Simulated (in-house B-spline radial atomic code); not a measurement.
# Er⁺: excited configurations

How much energy does it take to promote electrons of Er⁺ to other shells? Each configuration is solved by itself and compared with the reference.

Method: Dirac-Hartree-Fock, average of configuration, Fermi nucleus, basis-set limit. Code: in-house B-spline radial atomic code version 1.

## (1) The system

| Property | Result |
| --- | --- |
| element | erbium (Z = 68) |
| charge | +1 |
| electrons | 67 |
| configuration | [Xe] 4f12 6s1 |
| Hamiltonian | Dirac-Coulomb |
| nucleus | Fermi, rms radius 5.252 fm |

The outer shells:

[Xe] 4f12 6s1
```
[Xe] core
4f [↑↓][↑↓][↑↓][↑↓][↑↓][↑ ][↑ ]
6s [↑ ]
```

The boxes draw the filling by Hund's rule, which heavy ions in jj coupling don't follow; these runs average over all states of the configuration.

Settings, as recorded:

```ini
Z = 68
electrons = 67.0
configuration = [Xe] 4f12 6s1
hamiltonian = dirac
method = hf
spin_polarised = False
nucleus = fermi
rms_radius = 5.2516
mass_number = 166
atomic_mass = 165.930301067
speed_of_light = 137.035999084
```

From the earlier run of the reference: total energy -13092.047415 hartree. Levels, eight at most:

```
orbital  occupation  energy (eV)  <r> (bohr)
  4d3/2           4      -202.31      0.5796
  4d5/2           6      -194.01      0.5908
  5s1/2           2      -69.387       1.280
  5p1/2           2      -43.181       1.438
  5p3/2           4      -37.505       1.545
  4f5/2     5.14286      -20.517      0.7818
  4f7/2     6.85714      -19.259      0.7984
  6s1/2           1      -11.061       3.849
```

## (2) Configuration [Kr] 4d10 4f12 5s2 5p5 5g1 6s1

The settings differ from step 1 so:

```diff
@@ -2,3 +2,3 @@
 electrons = 67.0
-configuration = [Xe] 4f12 6s1
+configuration = [Kr] 4d10 4f12 5s2 5p5 5g1 6s1
 hamiltonian = dirac
```

From the run's result record (rounded, not every field):

```text
status: converged
iterations: 10
energy [hartree]: {"total": -13090.7381125, "kinetic": 14443.4552814, "nuclear": -32357.3161292, "coulomb": 5094.42273475, "exact_exchange": -271.299999498}
breit [hartree]: {"gaunt": 14.29971, "retardation": -1.508824, "frequency_dependence": -0.2157117}
qed [hartree]: {"self_energy": 10.16661, "uehling": -1.742631, "wichmann_kroll": 0.06069963}
recoil [hartree]: 0.02739644
total_with_corrections [hartree]: -13069.6508644
orbitals [hartree, bohr; first row names the columns]:
  - ["name", "occ", "eps", "<r>"]
  - ["1s1/2", 2.0, -2125.9173, 0.020368]
  - ["2s1/2", 2.0, -362.27577, 0.085824]
  - ["2p1/2", 2.0, -344.26597, 0.071553]
  - ["2p3/2", 4.0, -310.4873, 0.078787]
  - ["3s1/2", 2.0, -83.663011, 0.22421]
  - ["3p1/2", 2.0, -75.772571, 0.21433]
  - ["3p3/2", 4.0, -68.548789, 0.2278]
  - ["3d3/2", 4.0, -55.246525, 0.20115]
  - ["3d5/2", 6.0, -53.684937, 0.20535]
  - ["4s1/2", 2.0, -17.997837, 0.5089]
  - ["4p1/2", 2.0, -14.791026, 0.51941]
  - ["4p3/2", 4.0, -13.154726, 0.54921]
  - ["4d3/2", 4.0, -7.8615753, 0.57972]
  - ["4d5/2", 6.0, -7.5577283, 0.59091]
  - ["4f5/2", 5.1429, -1.1820393, 0.76762]
  - ["4f7/2", 6.8571, -1.1369002, 0.78149]
  - ["5s1/2", 2.0, -2.9187487, 1.2637]
  - ["5p1/2", 1.6667, -1.9791734, 1.4075]
  - ["5p3/2", 3.3333, -1.7648056, 1.5033]
  - ["5g7/2", 0.44444, -0.08005898, 13.723]
  - ["5g9/2", 0.55556, -0.080059018, 13.723]
  - ["6s1/2", 1.0, -0.62302266, 3.3361]
sum_r [bohr^k]: {"-1": 475.8603, "1": 50.86338, "2": 250.7419}
energy_minus_base [hartree]: 1.30930254
energy_minus_base_with_corrections [hartree]: 1.30684912
```

Wall time 5 s (1 thread, shared host).

energy_minus_base is the energy less that of the reference run.

## (3) Configuration [Xe] 4f13

The settings differ from step 2 so:

```diff
@@ -2,3 +2,3 @@
 electrons = 67.0
-configuration = [Kr] 4d10 4f12 5s2 5p5 5g1 6s1
+configuration = [Xe] 4f13
 hamiltonian = dirac
```

Results of the run:

```text
status: converged
iterations: 13
energy [hartree]: {"total": -13091.7646043, "kinetic": 14444.3162144, "nuclear": -32407.1827732, "coulomb": 5144.05587711, "exact_exchange": -272.953922595}
breit [hartree]: {"gaunt": 14.29946, "retardation": -1.508787, "frequency_dependence": -0.2157497}
qed [hartree]: {"self_energy": 10.16538, "uehling": -1.742429, "wichmann_kroll": 0.0606928}
recoil [hartree]: 0.02739148
total_with_corrections [hartree]: -13070.6786359
orbitals [hartree, bohr; first row names the columns]:
  - ["name", "occ", "eps", "<r>"]
  - ["1s1/2", 2.0, -2125.1765, 0.020368]
  - ["2s1/2", 2.0, -361.53074, 0.085824]
  - ["2p1/2", 2.0, -343.52312, 0.071552]
  - ["2p3/2", 4.0, -309.74367, 0.078786]
  - ["3s1/2", 2.0, -82.908986, 0.22421]
  - ["3p1/2", 2.0, -75.021729, 0.21432]
  - ["3p3/2", 4.0, -67.79591, 0.22778]
  - ["3d3/2", 4.0, -54.496662, 0.20115]
  - ["3d5/2", 6.0, -52.933, 0.20533]
  - ["4s1/2", 2.0, -17.237461, 0.50914]
  - ["4p1/2", 2.0, -14.037382, 0.51934]
  - ["4p3/2", 4.0, -12.399691, 0.54917]
  - ["4d3/2", 4.0, -7.1162075, 0.58096]
  - ["4d5/2", 6.0, -6.8084646, 0.5923]
  - ["5s1/2", 2.0, -2.2944551, 1.3045]
  - ["5p1/2", 2.0, -1.3623294, 1.4792]
  - ["5p3/2", 4.0, -1.1669177, 1.5979]
  - ["4f5/2", 5.5714, -0.4251785, 0.83771]
  - ["4f7/2", 7.4286, -0.37467468, 0.87063]
sum_r [bohr^k]: {"-1": 476.5936, "1": 37.72044, "2": 41.73402}
energy_minus_base [hartree]: 0.282810779
energy_minus_base_with_corrections [hartree]: 0.279077674
```

It took 2 s on 1 thread, shared host.

## (4) Configuration [Xe] 4f11 6s1 6f1

The settings differ from step 3 so:

```diff
@@ -2,3 +2,3 @@
 electrons = 67.0
-configuration = [Xe] 4f13
+configuration = [Xe] 4f11 6s1 6f1
 hamiltonian = dirac
```

Results of the run:

```text
status: converged
iterations: 10
energy [hartree]: {"total": -13091.6664616, "kinetic": 14444.8990057, "nuclear": -32348.8492472, "coulomb": 5083.26506638, "exact_exchange": -270.981286487}
breit [hartree]: {"gaunt": 14.30753, "retardation": -1.51007, "frequency_dependence": -0.2159088}
qed [hartree]: {"self_energy": 10.16746, "uehling": -1.742701, "wichmann_kroll": 0.06070224}
recoil [hartree]: 0.02740849
total_with_corrections [hartree]: -13070.5720361
orbitals [hartree, bohr; first row names the columns]:
  - ["name", "occ", "eps", "<r>"]
  - ["1s1/2", 2.0, -2126.052, 0.020368]
  - ["2s1/2", 2.0, -362.44822, 0.085827]
  - ["2p1/2", 2.0, -344.43211, 0.071556]
  - ["2p3/2", 4.0, -310.6571, 0.078791]
  - ["3s1/2", 2.0, -83.87926, 0.22423]
  - ["3p1/2", 2.0, -75.986866, 0.21434]
  - ["3p3/2", 4.0, -68.765021, 0.2278]
  - ["3d3/2", 4.0, -55.453695, 0.20117]
  - ["3d5/2", 6.0, -53.893472, 0.20536]
  - ["4s1/2", 2.0, -18.200872, 0.5081]
  - ["4p1/2", 2.0, -14.989254, 0.51802]
  - ["4p3/2", 4.0, -13.34619, 0.54746]
  - ["4d3/2", 4.0, -8.0311859, 0.57746]
  - ["4d5/2", 6.0, -7.7258151, 0.5884]
  - ["5s1/2", 2.0, -3.035709, 1.2516]
  - ["5p1/2", 2.0, -2.0362116, 1.3893]
  - ["5p3/2", 4.0, -1.8101829, 1.4836]
  - ["4f5/2", 4.7143, -1.3519275, 0.74088]
  - ["4f7/2", 6.2857, -1.3059514, 0.75239]
  - ["6s1/2", 1.0, -0.62889268, 3.3111]
  - ["6f5/2", 0.42857, -0.081368106, 15.343]
  - ["6f7/2", 0.57143, -0.081359176, 15.346]
sum_r [bohr^k]: {"-1": 475.7358, "1": 52.67196, "2": 313.7339}
energy_minus_base [hartree]: 0.38095347
energy_minus_base_with_corrections [hartree]: 0.385677423
```

Wall time 4.2 s (1 thread, shared host).

## (5) [Kr] 4d10 4f12 5s2 5p5 6s1 8p1

The settings differ from step 4 so:

```diff
@@ -2,3 +2,3 @@
 electrons = 67.0
-configuration = [Xe] 4f11 6s1 6f1
+configuration = [Kr] 4d10 4f12 5s2 5p5 6s1 8p1
 hamiltonian = dirac
```

Results of the run:

```text
status: converged
iterations: 10
energy [hartree]: {"total": -13090.7527976, "kinetic": 14443.4717271, "nuclear": -32357.4279301, "coulomb": 5094.50577998, "exact_exchange": -271.302374491}
breit [hartree]: {"gaunt": 14.29975, "retardation": -1.508831, "frequency_dependence": -0.2157131}
qed [hartree]: {"self_energy": 10.16661, "uehling": -1.74263, "wichmann_kroll": 0.0606996}
recoil [hartree]: 0.02739646
total_with_corrections [hartree]: -13069.6655166
orbitals [hartree, bohr; first row names the columns]:
  - ["name", "occ", "eps", "<r>"]
  - ["1s1/2", 2.0, -2125.9156, 0.020368]
  - ["2s1/2", 2.0, -362.27431, 0.085824]
  - ["2p1/2", 2.0, -344.26449, 0.071553]
  - ["2p3/2", 4.0, -310.48583, 0.078787]
  - ["3s1/2", 2.0, -83.661722, 0.22421]
  - ["3p1/2", 2.0, -75.771288, 0.21433]
  - ["3p3/2", 4.0, -68.54751, 0.2278]
  - ["3d3/2", 4.0, -55.245211, 0.20115]
  - ["3d5/2", 6.0, -53.683623, 0.20535]
  - ["4s1/2", 2.0, -17.996564, 0.5089]
  - ["4p1/2", 2.0, -14.789768, 0.51941]
  - ["4p3/2", 4.0, -13.153457, 0.54921]
  - ["4d3/2", 4.0, -7.8602637, 0.57972]
  - ["4d5/2", 6.0, -7.5564097, 0.59091]
  - ["4f5/2", 5.1429, -1.1807368, 0.76774]
  - ["4f7/2", 6.8571, -1.1355933, 0.78163]
  - ["5s1/2", 2.0, -2.9177952, 1.2638]
  - ["5p1/2", 1.6667, -1.9783619, 1.4076]
  - ["5p3/2", 3.3333, -1.7640733, 1.5035]
  - ["6s1/2", 1.0, -0.62538421, 3.3429]
  - ["8p1/2", 0.33333, -0.096268877, 15.283]
  - ["8p3/2", 0.66667, -0.093994269, 15.664]
sum_r [bohr^k]: {"-1": 475.862, "1": 52.68619, "2": 314.5337}
energy_minus_base [hartree]: 1.29461749
energy_minus_base_with_corrections [hartree]: 1.29219692
```

It took 4.2 s on 1 thread, shared host.

## (6) Run with [Kr] 4d9 4f12 5s2 5p6 6s1 9s1

The settings differ from step 5 so:

```diff
@@ -2,3 +2,3 @@
 electrons = 67.0
-configuration = [Kr] 4d10 4f12 5s2 5p5 6s1 8p1
+configuration = [Kr] 4d9 4f12 5s2 5p6 6s1 9s1
 hamiltonian = dirac
```

Results of the run:

```text
status: converged
iterations: 11
energy [hartree]: {"total": -13085.2469796, "kinetic": 14438.3477345, "nuclear": -32328.28853, "coulomb": 5074.57528655, "exact_exchange": -269.881470685}
breit [hartree]: {"gaunt": 14.29492, "retardation": -1.508107, "frequency_dependence": -0.2159466}
qed [hartree]: {"self_energy": 10.16805, "uehling": -1.742817, "wichmann_kroll": 0.06070629}
recoil [hartree]: 0.02741629
total_with_corrections [hartree]: -13064.1627496
orbitals [hartree, bohr; first row names the columns]:
  - ["name", "occ", "eps", "<r>"]
  - ["1s1/2", 2.0, -2126.3616, 0.020368]
  - ["2s1/2", 2.0, -362.71861, 0.085818]
  - ["2p1/2", 2.0, -344.71352, 0.071547]
  - ["2p3/2", 4.0, -310.93193, 0.078779]
  - ["3s1/2", 2.0, -84.023257, 0.22415]
  - ["3p1/2", 2.0, -76.138686, 0.21425]
  - ["3p3/2", 4.0, -68.909981, 0.22771]
  - ["3d3/2", 4.0, -55.613613, 0.2013]
  - ["3d5/2", 6.0, -54.050713, 0.2055]
  - ["4s1/2", 2.0, -18.259691, 0.5077]
  - ["4p1/2", 2.0, -15.03358, 0.51754]
  - ["4p3/2", 4.0, -13.388154, 0.54697]
  - ["4d3/2", 3.6, -8.1368384, 0.57611]
  - ["4d5/2", 5.4, -7.8314027, 0.58694]
  - ["4f5/2", 5.1429, -1.3978477, 0.7357]
  - ["4f7/2", 6.8571, -1.3508585, 0.74696]
  - ["5s1/2", 2.0, -3.0682605, 1.2485]
  - ["5p1/2", 2.0, -2.0652616, 1.3853]
  - ["5p3/2", 4.0, -1.8373084, 1.4795]
  - ["6s1/2", 1.0, -0.64934458, 3.313]
  - ["9s1/2", 1.0, -0.076549783, 20.099]
sum_r [bohr^k]: {"-1": 475.4334, "1": 57.48174, "2": 495.28}
energy_minus_base [hartree]: 6.80043545
energy_minus_base_with_corrections [hartree]: 6.79496393
```

Wall time 4.5 s (1 thread, shared host).

## (7) Run with [Kr] 4d9 4f12 5s2 5p6 6s1 9d1

The settings differ from step 6 so:

```diff
@@ -2,3 +2,3 @@
 electrons = 67.0
-configuration = [Kr] 4d9 4f12 5s2 5p6 6s1 9s1
+configuration = [Kr] 4d9 4f12 5s2 5p6 6s1 9d1
 hamiltonian = dirac
```

Results of the run:

```text
status: converged
iterations: 10
energy [hartree]: {"total": -13085.2196364, "kinetic": 14438.3153049, "nuclear": -32327.0337025, "coulomb": 5073.38051883, "exact_exchange": -269.881757631}
breit [hartree]: {"gaunt": 14.29491, "retardation": -1.508106, "frequency_dependence": -0.2159471}
qed [hartree]: {"self_energy": 10.16802, "uehling": -1.742813, "wichmann_kroll": 0.06070613}
recoil [hartree]: 0.02741622
total_with_corrections [hartree]: -13064.1354488
orbitals [hartree, bohr; first row names the columns]:
  - ["name", "occ", "eps", "<r>"]
  - ["1s1/2", 2.0, -2126.3798, 0.020368]
  - ["2s1/2", 2.0, -362.73674, 0.085818]
  - ["2p1/2", 2.0, -344.73168, 0.071547]
  - ["2p3/2", 4.0, -310.95008, 0.078779]
  - ["3s1/2", 2.0, -84.041352, 0.22415]
  - ["3p1/2", 2.0, -76.156817, 0.21425]
  - ["3p3/2", 4.0, -68.928113, 0.22771]
  - ["3d3/2", 4.0, -55.631757, 0.2013]
  - ["3d5/2", 6.0, -54.068858, 0.2055]
  - ["4s1/2", 2.0, -18.277752, 0.5077]
  - ["4p1/2", 2.0, -15.051707, 0.51754]
  - ["4p3/2", 4.0, -13.406278, 0.54697]
  - ["4d3/2", 3.6, -8.1549815, 0.57611]
  - ["4d5/2", 5.4, -7.8495445, 0.58693]
  - ["4f5/2", 5.1429, -1.415967, 0.7357]
  - ["4f7/2", 6.8571, -1.3689771, 0.74696]
  - ["5s1/2", 2.0, -3.086173, 1.2486]
  - ["5p1/2", 2.0, -2.0833949, 1.3852]
  - ["5p3/2", 4.0, -1.8554435, 1.4794]
  - ["6s1/2", 1.0, -0.66750564, 3.302]
  - ["9d3/2", 0.4, -0.047898867, 29.937]
  - ["9d5/2", 0.6, -0.047664539, 30.092]
sum_r [bohr^k]: {"-1": 475.415, "1": 67.4011, "2": 1057.037}
energy_minus_base [hartree]: 6.82777866
energy_minus_base_with_corrections [hartree]: 6.82226472
```

It took 6.6 s on 1 thread, shared host.

## (8) The excitation energies

| net move | configuration | energy above the reference (eV) | with Breit, QED, recoil (eV) | largest <r> (bohr) |
| --- | --- | --- | --- | --- |
| 6s → 4f | [Xe] 4f13 | 7.696 | 7.594 | 1.60 |
| 4f → 6f | [Xe] 4f11 6s1 6f1 | 10.366 | 10.495 | 15.3 |
| 5p → 8p | [Kr] 4d10 4f12 5s2 5p5 6s1 8p1 | 35.228 | 35.162 | 15.7 |
| 5p → 5g | [Kr] 4d10 4f12 5s2 5p5 5g1 6s1 | 35.628 | 35.561 | 13.7 |
| 4d → 9s | [Kr] 4d9 4f12 5s2 5p6 6s1 9s1 | 185.05 | 184.90 | 20.1 |
| 4d → 9d | [Kr] 4d9 4f12 5s2 5p6 6s1 9d1 | 185.79 | 185.64 | 30.1 |

Quantum defects of the promoted electron, δ = n − ζ/√(−2ε) with ζ = 2 and ε its orbital energy in hartree:

| promotion | δ |
| --- | --- |
| 5p → 8p | 3.406 |
| 4d → 9s | 3.889 |
| 4d → 9d | 2.529 |

**Reading.** At the bottom stands 6s → 4f (7.696 eV), at the top 4d → 9d (185.79 eV). Koopmans' estimate of the ionisation threshold is 11.061 eV; 4 configurations exceed it by over 2 % and could autoionise. Two partly filled shells share a symmetry and can mix in the average, which may lower the energy, for: 4f → 6f; 5p → 8p; 4d → 9s; 4d → 9d. These are averages over configurations, without correlation, not spectroscopic levels.
